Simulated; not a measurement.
**Sn2Br3: a trial structure relaxed**

Aim: relax Sn2Br3 from this start, A-type sesquioxide type (P-3m1, No. 164), and see where it ends.

Method: DFT PBE, scalar-relativistic, plane waves, PAW.

**1. The structure to begin with**

The structure is trigonal, space group P-3m1 (No. 164). The conventional cell has a = 4.671 Å, b = 4.671 Å, c = 7.267 Å, α = 90.00°, β = 90.00°, γ = 120.00°. Sn (site symmetry 3m) has 7 Br at 2.81 to 3.23 Å as nearest neighbours. Br (site symmetry -3m) is surrounded by 6 Sn at 3.23 Å. Br (site symmetry 3m) has 4 Sn at 2.81 to 2.91 Å as nearest neighbours.

Structure file:

```xyz
5
Lattice="4.6706 0.0000 0.0000 -2.3353 4.0448 0.0000 0.0000 0.0000 7.2667" Properties=species:S:1:pos:R:3 pbc="T T T"
Sn    0.0000    2.6966    1.7803
Sn    2.3353    1.3483    5.4863
Br    0.0000    0.0000    0.0000
Br    0.0000    2.6966    4.6870
Br    2.3353    1.3483    2.5797
```

**2. A first look at the start**

input.yaml reads:

```yaml
crystal:
  lattice:
    - [4.670574004, 0.0, 0.0]
    - [-2.335287002, 4.0448357377, 0.0]
    - [0.0, 0.0, 7.2666544783]
  atoms:
    - { symbol: Sn, position: [0.3333333333, 0.6666666667, 0.245] }
    - { symbol: Sn, position: [0.6666666667, 0.3333333333, 0.755] }
    - { symbol: Br, position: [0.0, 0.0, 0.0] }
    - { symbol: Br, position: [0.3333333333, 0.6666666667, 0.645] }
    - { symbol: Br, position: [0.6666666667, 0.3333333333, 0.355] }
basis:
  ecutwfc: 420
kpoints:
  mp_grid: { grid: [6, 6, 4] }
hamiltonian:
  xc: pbe
scf:
  occupations: { method: gaussian, width: 0.1 }
  lower_state_search: "off"
output:
  forces: true
  stress: true
  eigenvalues: true
```

Command:

```
$ dft run input.yaml --threads 1 --pin off --max-ram 2560MiB --backend cpu --events-out ev --progress --plain --runs-dir out
```

Standard output (excerpt; [...] marks lines left out):

```text
[...]
SCF converged after 7 iterations
Free energy (F): -20399.310697 eV
[...]
E sigma→0 (E₀):  -20399.304414 eV
Entropy (-TS):   -0.012567 eV (-2.513 meV/atom)
Fermi energy:    8.840227 eV
[...]
--- Forces (eV/Å), atoms counted from 1 ---
  atom   1  Sn     0.00000000    -0.00000000    -1.33181698
  atom   2  Sn     0.00000000     0.00000000     1.33181698
  atom   3  Br     0.00000000    -0.00000000     0.00000000
  atom   4  Br     0.00000000     0.00000000     0.08641589
  atom   5  Br     0.00000000     0.00000000    -0.08641589
[...]
--- Stress (GPa, compression-positive) ---
       10.449955      -0.000000       0.000000
        0.000000      10.449955       0.000000
        0.000000       0.000000       7.761336
  P = ⅓ Tr σ = 9.5537 GPa (95.537 kbar)
--- Band table (eV; the first three rows and the last of 24) ---
[...]
```

Wall time 6.8 s (1 thread of Arm Neoverse V1, shared host); peak memory 0.39 GiB.

The probe gives pressure 9.6 GPa, largest force 1.33 eV/Å, gap on this mesh none (metal). Stress or forces are large, so a loose relaxation on a coarse mesh comes first.

**3. Coarse relaxation**

input.yaml: that of step 2 with these lines changed.

```diff
@@ -24 +24,6 @@
   eigenvalues: true
+relax:
+  adjacent_minimum: "off"
+  f_tol: 0.04
+  max_steps: 70
+  cell: { stress_tol: 0.4 }
```

Command:

```
$ dft run input.yaml --threads 1 --pin off --max-ram 2560MiB --backend cpu --events-out ev --progress --plain --runs-dir out
```

Standard output:

```text
Warning: RAYON_NUM_THREADS=1 ignored (pool sized by the plan → 1); use --threads N
Engine: dft, aarch64-unknown-linux-gnu
Pseudopotentials: kind: paw
Pseudopotential: Sn, paw, valence charge 14, recommended cutoff 420 eV (normal), Sn.paw
Pseudopotential: Br, paw, valence charge 7, recommended cutoff 420 eV (normal), Br.paw
Functional definition: PBE
  parameter kappa = 0.804
  parameter beta = 0.06672455060314922
  exchange = pbe_x(kappa = kappa, mu = beta*pi^2/3)
  correlation = pbe_c(beta = beta)
Crystal: 5 atoms, lattice volume = 137.279 Å³
Basis set: ecut = 420 eV, 2671 PW (Γ), exchange–correlation on 64×64×100 points (8 copies of the dense FFT grid, shifted against one another)
Bands: 30, of which v1, the nominal top of the filled ones, is band 25 counted from 1 (24 counted from 0)
Symmetry: 12 space group operations
Space group: P-3m1 (ITA 164), of the structure as read, at distance tolerance 5.2e-5 Å
k-points: 24 of 144
Non-local potential: Sn, projectors of the file, l = 0: 2, l = 1: 2, l = 2: 2, l = 3: 2
Non-local potential: Br, projectors of the file, l = 0: 2, l = 1: 2, l = 2: 2
PAW form: soft (Blöchl's): semilocal exchange-correlation on the pseudo side does not see the compensation charge
PAW one-centre angular grid: Sn, 590 points (default); XC on 64 Gauss nodes
PAW one-centre angular grid: Br, 110 points (default); XC on 64 Gauss nodes
Initial density: superposition of atomic densities (neutral atoms: chi_scale 0, normalization atom), corrected by the library's trained network
Initial wavefunctions: pseudopotential atomic-orbital guess
Functional: x = pbe(κ = 0.804, μ = 0.2195149727645171), c = pbe(β = 0.06672455060314922)
SCF iter   1: F=—  HF=-20399.310628 eV  |F-HF|=—  |Δ(HF+E_count)|=         —  Δρ=1.71e-3  dr2=6.47e-3  ethr=1.77e-3  ⟨swp⟩=7.2  Hψ=3429  notcnv=0
preconditioner: auto → LDOS  [metal: Δε(μ)=0.108 eV  Ē_g=7.027 eV  σ=0.100 eV  W_gap=0.45  n_scr=22 (ndim 8)  ℏωp=15.2 eV  f_vac=0.026  D(μ)=2.50/eV (n_scr^D=22)  β→1.0]
SCF iter   2: F=—  HF=-20399.310906 eV  |F-HF|=—  |Δ(HF+E_count)|=   2.78e-4  Δρ=9.00e-4  dr2=1.41e-3  ethr=1.32e-5  ⟨swp⟩=2.2  Hψ=1515  notcnv=0
SCF iter   3: F=—  HF=-20399.310664 eV  |F-HF|=—  |Δ(HF+E_count)|=   2.43e-4  Δρ=2.09e-4  dr2=1.17e-4  ethr=2.87e-6  ⟨swp⟩=2.0  Hψ=1297  notcnv=0
SCF iter   4: F=—  HF=-20399.310697 eV  |F-HF|=—  |Δ(HF+E_count)|=   3.31e-5  Δρ=1.01e-4  dr2=2.05e-5  ethr=2.39e-7  ⟨swp⟩=2.0  Hψ=1300  notcnv=0
SCF iter   5: F=—  HF=-20399.310697 eV  |F-HF|=—  |Δ(HF+E_count)|=   1.80e-8  Δρ=3.82e-5  dr2=7.40e-6  ethr=4.19e-8  ⟨swp⟩=2.0  Hψ=1298  notcnv=0
SCF iter   6: F=—  HF=-20399.310697 eV  |F-HF|=—  |Δ(HF+E_count)|=   3.91e-7  Δρ=1.27e-5  dr2=5.25e-7  ethr=1.51e-8  ⟨swp⟩=2.2  Hψ=1039  notcnv=0
SCF iter   7: F=-20399.310697 eV  HF=-20399.310697 eV  |F-HF|=1.13e-8  |Δ(HF+E_count)|=   2.83e-7  Δρ=4.45e-6  dr2=2.69e-8  ethr=2.04e-10  ⟨swp⟩=9.3  Hψ=3625  notcnv=0
SCF 1 converged in 7 iterations: F = -20399.310697 eV  dr2 = 2.69e-8
relax step   1: F+E_penalty+E_count = -20399.31069743 eV  Δ(F+E_penalty+E_count) = +0.000e0 eV  max|allowed force component| = 1.332e0 eV/Å  Δτ_max = 0.0000 Å  P = +9.554 GPa  Ω = 137.279 Å³  (7 SCF iters, dr2 threshold 1.00e-7 eV, accepted)
Crystal: 5 atoms, lattice volume = 155.174 Å³
Basis set: ecut = 420 eV, 2983 PW (Γ), exchange–correlation on 64×64×100 points (8 copies of the dense FFT grid, shifted against one another)
Initial density: handed on by an earlier stage of this run
Initial wavefunctions: those handed on with the density
iter 1 solved again at ethr=3.55e-4 eV; its pass at ethr=3.10e-3 eV (dr2=1.74e-1 eV) is discarded
SCF iter   1: F=—  HF=-20400.273627 eV  |F-HF|=—  |Δ(HF+E_count)|=         —  Δρ=7.84e-3  dr2=1.71e-1  ethr=3.55e-4  ⟨swp⟩=1.0  Hψ=4668  notcnv=0
preconditioner: auto → LDOS  [metal: Δε(μ)=0.012 eV  Ē_g=6.421 eV  σ=0.100 eV  W_gap=0.07  n_scr=34 (ndim 8)  ℏωp=14.3 eV  f_vac=0.055  D(μ)=4.15/eV (n_scr^D=22)  β→1.0]
SCF iter   2: F=—  HF=-20400.230714 eV  |F-HF|=—  |Δ(HF+E_count)|=   4.29e-2  Δρ=4.93e-3  dr2=7.03e-2  ethr=3.50e-4  ⟨swp⟩=3.0  Hψ=1557  notcnv=0
SCF iter   3: F=—  HF=-20400.217014 eV  |F-HF|=—  |Δ(HF+E_count)|=   1.37e-2  Δρ=2.14e-3  dr2=1.14e-2  ethr=1.43e-4  ⟨swp⟩=2.0  Hψ=1513  notcnv=0  defer=8
SCF iter   4: F=—  HF=-20400.214927 eV  |F-HF|=—  |Δ(HF+E_count)|=   2.09e-3  Δρ=6.55e-4  dr2=1.43e-3  ethr=2.33e-5  ⟨swp⟩=2.8  Hψ=1391  notcnv=0  defer=8
SCF iter   5: F=—  HF=-20400.214771 eV  |F-HF|=—  |Δ(HF+E_count)|=   1.55e-4  Δρ=1.93e-4  dr2=6.96e-5  ethr=2.92e-6  ⟨swp⟩=2.4  Hψ=1151  notcnv=0  defer=8
SCF iter   6: F=—  HF=-20400.214769 eV  |F-HF|=—  |Δ(HF+E_count)|=   2.23e-6  Δρ=3.92e-5  dr2=4.16e-6  ethr=1.42e-7  ⟨swp⟩=2.0  Hψ=1364  notcnv=0  defer=8
SCF iter   7: F=-20400.214772 eV  HF=-20400.214771 eV  |F-HF|=2.94e-7  |Δ(HF+E_count)|=   2.38e-6  Δρ=1.11e-5  dr2=3.94e-7  ethr=1.02e-9  ⟨swp⟩=9.2  Hψ=3691  notcnv=0
SCF 2 converged in 7 iterations: F = -20400.214772 eV  dr2 = 3.94e-7
relax step   2: F+E_penalty+E_count = -20400.21477167 eV  Δ(F+E_penalty+E_count) = -9.041e-1 eV  max|allowed force component| = 3.819e-1 eV/Å  Δτ_max = 0.1788 Å  P = +2.027 GPa  Ω = 155.174 Å³  energy of the carried Pulay correction = -2.887e-3 eV  (7 SCF iters, dr2 threshold 5.00e-7 eV, accepted)
Crystal: 5 atoms, lattice volume = 160.805 Å³
Basis set: ecut = 420 eV, 3139 PW (Γ), exchange–correlation on 64×64×100 points (8 copies of the dense FFT grid, shifted against one another)
iter 1 solved again at ethr=4.24e-5 eV; its pass at ethr=3.10e-3 eV (dr2=2.08e-2 eV) is discarded
SCF iter   1: F=—  HF=-20400.307839 eV  |F-HF|=—  |Δ(HF+E_count)|=         —  Δρ=2.88e-3  dr2=2.01e-2  ethr=4.24e-5  ⟨swp⟩=2.0  Hψ=4029  notcnv=0
preconditioner: auto → LDOS  [metal: Δε(μ)=0.008 eV  Ē_g=6.147 eV  σ=0.100 eV  W_gap=0.04  n_scr=34 (ndim 8)  ℏωp=14.0 eV  f_vac=0.061  D(μ)=3.60/eV (n_scr^D=22)  β→1.0]
SCF iter   2: F=—  HF=-20400.303607 eV  |F-HF|=—  |Δ(HF+E_count)|=   4.23e-3  Δρ=1.81e-3  dr2=9.78e-3  ethr=4.11e-5  ⟨swp⟩=2.0  Hψ=1440  notcnv=0
SCF iter   3: F=—  HF=-20400.301255 eV  |F-HF|=—  |Δ(HF+E_count)|=   2.35e-3  Δρ=6.54e-4  dr2=1.00e-3  ethr=2.00e-5  ⟨swp⟩=2.0  Hψ=1316  notcnv=0
SCF iter   4: F=—  HF=-20400.301078 eV  |F-HF|=—  |Δ(HF+E_count)|=   1.77e-4  Δρ=1.69e-4  dr2=9.68e-5  ethr=2.05e-6  ⟨swp⟩=2.0  Hψ=1223  notcnv=0
SCF iter   5: F=—  HF=-20400.301076 eV  |F-HF|=—  |Δ(HF+E_count)|=   1.98e-6  Δρ=5.32e-5  dr2=3.75e-6  ethr=1.98e-7  ⟨swp⟩=2.2  Hψ=1304  notcnv=0
SCF iter   6: F=-20400.301077 eV  HF=-20400.301077 eV  |F-HF|=3.38e-8  |Δ(HF+E_count)|=   9.44e-7  Δρ=1.17e-5  dr2=2.63e-7  ethr=1.02e-9  ⟨swp⟩=7.2  Hψ=3655  notcnv=0
SCF 3 converged in 6 iterations: F = -20400.301077 eV  dr2 = 2.63e-7
relax step   3: F+E_penalty+E_count = -20400.30107711 eV  Δ(F+E_penalty+E_count) = -8.631e-2 eV  max|allowed force component| = 1.234e-1 eV/Å  Δτ_max = 0.0763 Å  P = +0.516 GPa  Ω = 160.805 Å³  energy of the carried Pulay correction = -3.725e-3 eV  (6 SCF iters, dr2 threshold 5.00e-7 eV, accepted)
[... from here on, the SCF cycles and remarks between the steps are left out ...]
relax step   4: F+E_penalty+E_count = -20400.33121537 eV  Δ(F+E_penalty+E_count) = -3.014e-2 eV  max|allowed force component| = 2.969e-2 eV/Å  Δτ_max = 0.0586 Å  P = +0.200 GPa  Ω = 163.452 Å³  energy of the carried Pulay correction = -4.108e-3 eV  (6 SCF iters, dr2 threshold 5.00e-7 eV, accepted)
relax step   5: F+E_penalty+E_count = -20400.36469619 eV  Δ(F+E_penalty+E_count) = -3.348e-2 eV  max|allowed force component| = 4.247e-2 eV/Å  Δτ_max = 0.0574 Å  P = +0.076 GPa  Ω = 167.126 Å³  energy of the carried Pulay correction = -4.628e-3 eV  (6 SCF iters, dr2 threshold 5.00e-7 eV, accepted)
relax step   6: F+E_penalty+E_count = -20400.38332112 eV  Δ(F+E_penalty+E_count) = -1.862e-2 eV  max|allowed force component| = 3.804e-2 eV/Å  Δτ_max = 0.0286 Å  P = +0.058 GPa  Ω = 170.361 Å³  energy of the carried Pulay correction = -5.076e-3 eV  (5 SCF iters, dr2 threshold 5.00e-7 eV, accepted)
relax step   7: F+E_penalty+E_count = -20400.38558801 eV  Δ(F+E_penalty+E_count) = -2.267e-3 eV  max|allowed force component| = 2.178e-2 eV/Å  Δτ_max = 0.0081 Å  P = -0.023 GPa  Ω = 172.220 Å³  energy of the carried Pulay correction = -5.330e-3 eV  (6 SCF iters, accepted)
relax step   8: F+E_penalty+E_count = -20400.40614389 eV  Δ(F+E_penalty+E_count) = -2.056e-2 eV  max|allowed force component| = 2.227e-2 eV/Å  Δτ_max = 0.0000 Å  P = +0.163 GPa  Ω = 172.220 Å³  stress off target by 4.31e-1 GPa  SCF on the basis re-selected at this cell (its energy is not comparable with the rows above)  (5 SCF iters)
relax step   9: F+E_penalty+E_count = -20400.41341420 eV  Δ(F+E_penalty+E_count) = -7.270e-3 eV  max|allowed force component| = 2.643e-2 eV/Å  Δτ_max = 0.0107 Å  P = +0.024 GPa  Ω = 174.863 Å³  energy of the carried Pulay correction = -2.448e-4 eV  (5 SCF iters, dr2 threshold 4.64e-7 eV, accepted)
relax step  10: F+E_penalty+E_count = -20400.42169098 eV  Δ(F+E_penalty+E_count) = -8.277e-3 eV  max|allowed force component| = 7.315e-2 eV/Å  Δτ_max = 0.0270 Å  P = +0.015 GPa  Ω = 177.488 Å³  energy of the carried Pulay correction = -4.537e-4 eV  (7 SCF iters, accepted)
relax step  11: F+E_penalty+E_count = -20400.42773421 eV  Δ(F+E_penalty+E_count) = -6.043e-3 eV  max|allowed force component| = 5.344e-2 eV/Å  Δτ_max = 0.0964 Å  P = +0.226 GPa  Ω = 183.047 Å³  energy of the carried Pulay correction = -9.848e-4 eV  (6 SCF iters, dr2 threshold 3.34e-7 eV, accepted)
relax step  12: F+E_penalty+E_count = -20400.42904478 eV  Δ(F+E_penalty+E_count) = -1.311e-3 eV  max|allowed force component| = 1.332e-2 eV/Å  Δτ_max = 0.0091 Å  P = -0.044 GPa  Ω = 184.740 Å³  energy of the carried Pulay correction = -1.159e-3 eV  (5 SCF iters, dr2 threshold 1.78e-7 eV, accepted)
Basis set: ecut = 420 eV, 3591 PW (Γ), exchange–correlation on 64×64×144 points (8 copies of the dense FFT grid, shifted against one another)
iter 1 solved again at ethr=3.85e-7 eV; its pass at ethr=3.10e-3 eV (dr2=1.89e-4 eV) is discarded
SCF iter   1: F=—  HF=-20400.430647 eV  |F-HF|=—  |Δ(HF+E_count)|=         —  Δρ=5.94e-5  dr2=9.03e-7  ethr=3.85e-7  ⟨swp⟩=4.2  Hψ=5689  notcnv=0
preconditioner: auto → LDOS  [insulator: Δε(μ)=0.111 eV  Ē_g=6.126 eV  σ=0.100 eV  W_gap=0.50  n_scr=36 (ndim 8)  ℏωp=13.1 eV  f_vac=0.123  D(μ)=2.16/eV (n_scr^D=4)  ε∞_Penn≈5.6  β→1.0]
SCF iter   2: F=—  HF=-20400.430730 eV  |F-HF|=—  |Δ(HF+E_count)|=   8.28e-5  Δρ=8.80e-6  dr2=1.94e-7  ethr=1.84e-9  ⟨swp⟩=2.5  Hψ=1351  notcnv=0
SCF iter   3: F=—  HF=-20400.430730 eV  |F-HF|=—  |Δ(HF+E_count)|=   9.09e-9  Δρ=4.16e-6  dr2=6.93e-8  ethr=3.95e-10  ⟨swp⟩=2.0  Hψ=1313  notcnv=0
SCF iter   4: F=—  HF=-20400.430730 eV  |F-HF|=—  |Δ(HF+E_count)|=   1.20e-8  Δρ=1.77e-6  dr2=7.72e-9  ethr=1.41e-10  ⟨swp⟩=2.9  Hψ=1262  notcnv=0
SCF iter   5: F=-20400.430730 eV  HF=-20400.430730 eV  |F-HF|=6.04e-10  |Δ(HF+E_count)|=   2.19e-9  Δρ=5.08e-7  dr2=9.58e-10  ethr=6.53e-12  ⟨swp⟩=5.9  Hψ=2821  notcnv=0
SCF 13 converged in 5 iterations: F = -20400.430730 eV  dr2 = 9.58e-10
relax step  13: F+E_penalty+E_count = -20400.43072978 eV  Δ(F+E_penalty+E_count) = -1.685e-3 eV  max|allowed force component| = 1.352e-2 eV/Å  Δτ_max = 0.0000 Å  P = -0.038 GPa  Ω = 184.740 Å³  stress off target by 6.47e-2 GPa  SCF on the basis re-selected at this cell (its energy is not comparable with the rows above)  (5 SCF iters)
basis re-selected at this cell: Δ(F+E_penalty+E_count) = -1.685e-3 eV, ΔP = +0.007 GPa vs the last step (what re-selecting the basis moved, of the pressure what is left beyond the Pulay correction that the steps carried, after the strain that the cell walked since its last selection, with what the two solves' SCF thresholds leave and, on support functions, any second-order correction that the steps lacked; it is no measure of the basis error at this ecutwfc). The dense FFT grid was sized anew with the basis: this SCF ran on 32×32×72 points, the steps before it on 36×36×60, so part of this shift can come from that change (see relax.cell in the input reference). This SCF's stress stands 6.47e-2 GPa from its target on what of the cell is left free (relax.cell.stress_tol is 4.00e-1 GPa) and its largest allowed force component is 1.35e-2 eV/Å (relax.f_tol is 4.00e-2 eV/Å): within both
SCF converged after 5 iterations
Free energy (F): -20400.430730 eV
Harris-Foulkes:  -20400.430730 eV  (|F-HF|=6.04e-10)
Internal energy: -20400.419951 eV  (E = F + TS)
E sigma→0 (E₀):  -20400.425341 eV
Entropy (-TS):   -0.010779 eV (-2.156 meV/atom)
Fermi energy:    5.304634 eV
--- Per-component energies (eV) ---
  E_band       = -401.201023
  E_kinetic    = 764.464406
  E_local      = -3748.082960  (includes V_loc(G=0)·N_el)
  E_nonlocal   = 144.558286
  E_hartree    = 1833.544876
  E_xc         = -1556.916756
  E_vxc        = -499.358241  (∫ρ·V_xc dr)
  E_paw        = -15003.237777  (= ΣΔE_a)
  E_vpaw       = -729.872216  (= ΣTr[D̂ρ^β])
  E_aug_tail   = -0.000001  (compensation charges beyond the density's cutoff)
  E_ewald      = -2834.750026
  E_smearing   = -0.010779  (= −TS)
  E_closure    = -0.000000  (closes the sum)
  Σ components = -20400.430730   (vs F -20400.430730, Δ=0.00e0)
--- Forces (eV/Å), atoms counted from 1 ---
  atom   1  Sn     0.00000000     0.00000000     0.01163040
  atom   2  Sn     0.00000000    -0.00000000    -0.01163040
  atom   3  Br     0.00000000     0.00000000     0.00000000
  atom   4  Br     0.00000000     0.00000000     0.01352393
  atom   5  Br     0.00000000    -0.00000000    -0.01352393
  max |Σ_I F_I| component: 1.11e-16 eV/Å
--- Stress (GPa, compression-positive) ---
       -0.064717       0.000000      -0.000000
        0.000000      -0.064717       0.000000
        0.000000       0.000000       0.015606
  P = ⅓ Tr σ = -0.0379 GPa (-0.379 kbar)
--- Band table (eV; the first three rows and the last of 24) ---
  k-point 0: bands = ["-17.5063", "-17.5063", "-17.5055", "-17.5055", "-17.4533", "-17.4533", "-17.4501", "-17.4501", "-17.4372", "-17.4370", "-11.3192", "-10.7942", "-10.7666", "-2.5762", "-2.1372", "0.7620", "0.7620", "1.0868", "1.0868", "1.1851", "1.1851", "1.6109", "1.6817", "2.2740", "4.3224", "5.6709", "5.6709", "6.1386", "6.8111", "6.8111"]
  k-point 1: bands = ["-17.5063", "-17.5063", "-17.5055", "-17.5055", "-17.4533", "-17.4533", "-17.4501", "-17.4501", "-17.4372", "-17.4370", "-11.3162", "-10.8294", "-10.7342", "-2.5757", "-2.1381", "0.7619", "0.7619", "1.0978", "1.0978", "1.1738", "1.1738", "1.5247", "1.7756", "2.2816", "4.2916", "5.6567", "5.6567", "6.1259", "6.8403", "6.8403"]
  k-point 2: bands = ["-17.5063", "-17.5063", "-17.5055", "-17.5055", "-17.4533", "-17.4533", "-17.4501", "-17.4501", "-17.4372", "-17.4370", "-11.3132", "-10.8493", "-10.7172", "-2.5751", "-2.1389", "0.7617", "0.7617", "1.1140", "1.1140", "1.1574", "1.1574", "1.4793", "1.8296", "2.2882", "4.2622", "5.6431", "5.6431", "6.1113", "6.8692", "6.8692"]
  k-point 23: bands = ["-17.5065", "-17.5065", "-17.5051", "-17.5024", "-17.4585", "-17.4554", "-17.4554", "-17.4503", "-17.4334", "-17.4334", "-11.0993", "-10.6666", "-10.6666", "-3.0152", "-3.0152", "-0.4610", "0.0188", "0.0188", "0.3825", "1.2131", "1.2131", "1.3118", "2.6276", "2.6276", "6.4156", "6.5880", "6.5880", "6.8987", "6.8987", "7.8741"]
--- Relaxed structure (11 steps of the walk, 11 accepted, 2 SCFs on fresh bases) ---
  F+E_penalty+E_count = -20400.43072978 eV   max|allowed force component| = 1.352e-2 eV/Å   (the final SCF, on the basis selected at the relaxed cell)
  cell:  # Å, volume = 184.7405 Å³
    - [4.718695669612819, 0.0, 0.0]
    - [-2.3593478348064094, 4.086510322612324, 5.033671862689236e-34]
    - [0.0, 9.043124753445687e-34, 9.58048593908553]
  atoms:
    - { symbol: Sn, position: [0.33333333333333326, 0.6666666666666665, 0.18066916612618594] }
    - { symbol: Sn, position: [0.6666666666666666, 0.33333333333333326, 0.819330833873814] }
    - { symbol: Br, position: [1.1129340005918761e-34, 2.789418488785762e-34, 3.819581032580237e-19] }
    - { symbol: Br, position: [0.33333333333333326, 0.6666666666666665, 0.6829098324224465] }
    - { symbol: Br, position: [0.6666666666666666, 0.33333333333333326, 0.3170901675775537] }
```

Run time: 1.8 min. Hardware: 1 thread of Arm Neoverse V1, shared host; peak memory 0.45 GiB.

Relaxation path:

| step | energy from step 1 (eV/cell) | largest force component (eV/Å) | pressure (GPa) | volume (Å³) |
| --- | --- | --- | --- | --- |
| 1 | 0.0000 | 1.3318 | 9.55 | 137.28 |
| 2 | -0.9041 | 0.3819 | 2.03 | 155.17 |
| 3 | -0.9904 | 0.1234 | 0.52 | 160.80 |
| 4 | -1.0205 | 0.0297 | 0.20 | 163.45 |
| 5 | -1.0540 | 0.0425 | 0.08 | 167.13 |
| 6 | -1.0726 | 0.0380 | 0.06 | 170.36 |
| 7 | -1.0749 | 0.0218 | -0.02 | 172.22 |
| 8 | -1.0954 | 0.0223 | 0.16 | 172.22 |
| 9 | -1.1027 | 0.0264 | 0.02 | 174.86 |
| 10 | -1.1110 | 0.0732 | 0.02 | 177.49 |
| 11 | -1.1170 | 0.0534 | 0.23 | 183.05 |
| 12 | -1.1183 | 0.0133 | -0.04 | 184.74 |
| 13 | -1.1200 | 0.0135 | -0.04 | 184.74 |

Step 1 is the start. Steps 8, 13 each repeat the geometry before them on a plane-wave basis chosen anew, so the energy can jump there without any move.

|  | before | after | change |
| --- | --- | --- | --- |
| a (Å) | 4.671 | 4.719 | +1.0 % |
| b (Å) | 4.671 | 4.719 | +1.0 % |
| c (Å) | 7.267 | 9.580 | +31.8 % |
| volume (Å³/atom) | 27.46 | 36.95 | +34.6 % |
| shortest distance (Å) | 2.813 | 3.022 | +7.4 % |
| space group (0.01 Å) | P-3m1 | P-3m1 | same |

The end holds layers, chains or molecules that no bond joins, and this functional has no dispersion term, so the space between them comes out too large.

The run keeps the 12 symmetry operations of the start, so it could not have lowered the symmetry.

[end of part 1 of 2]
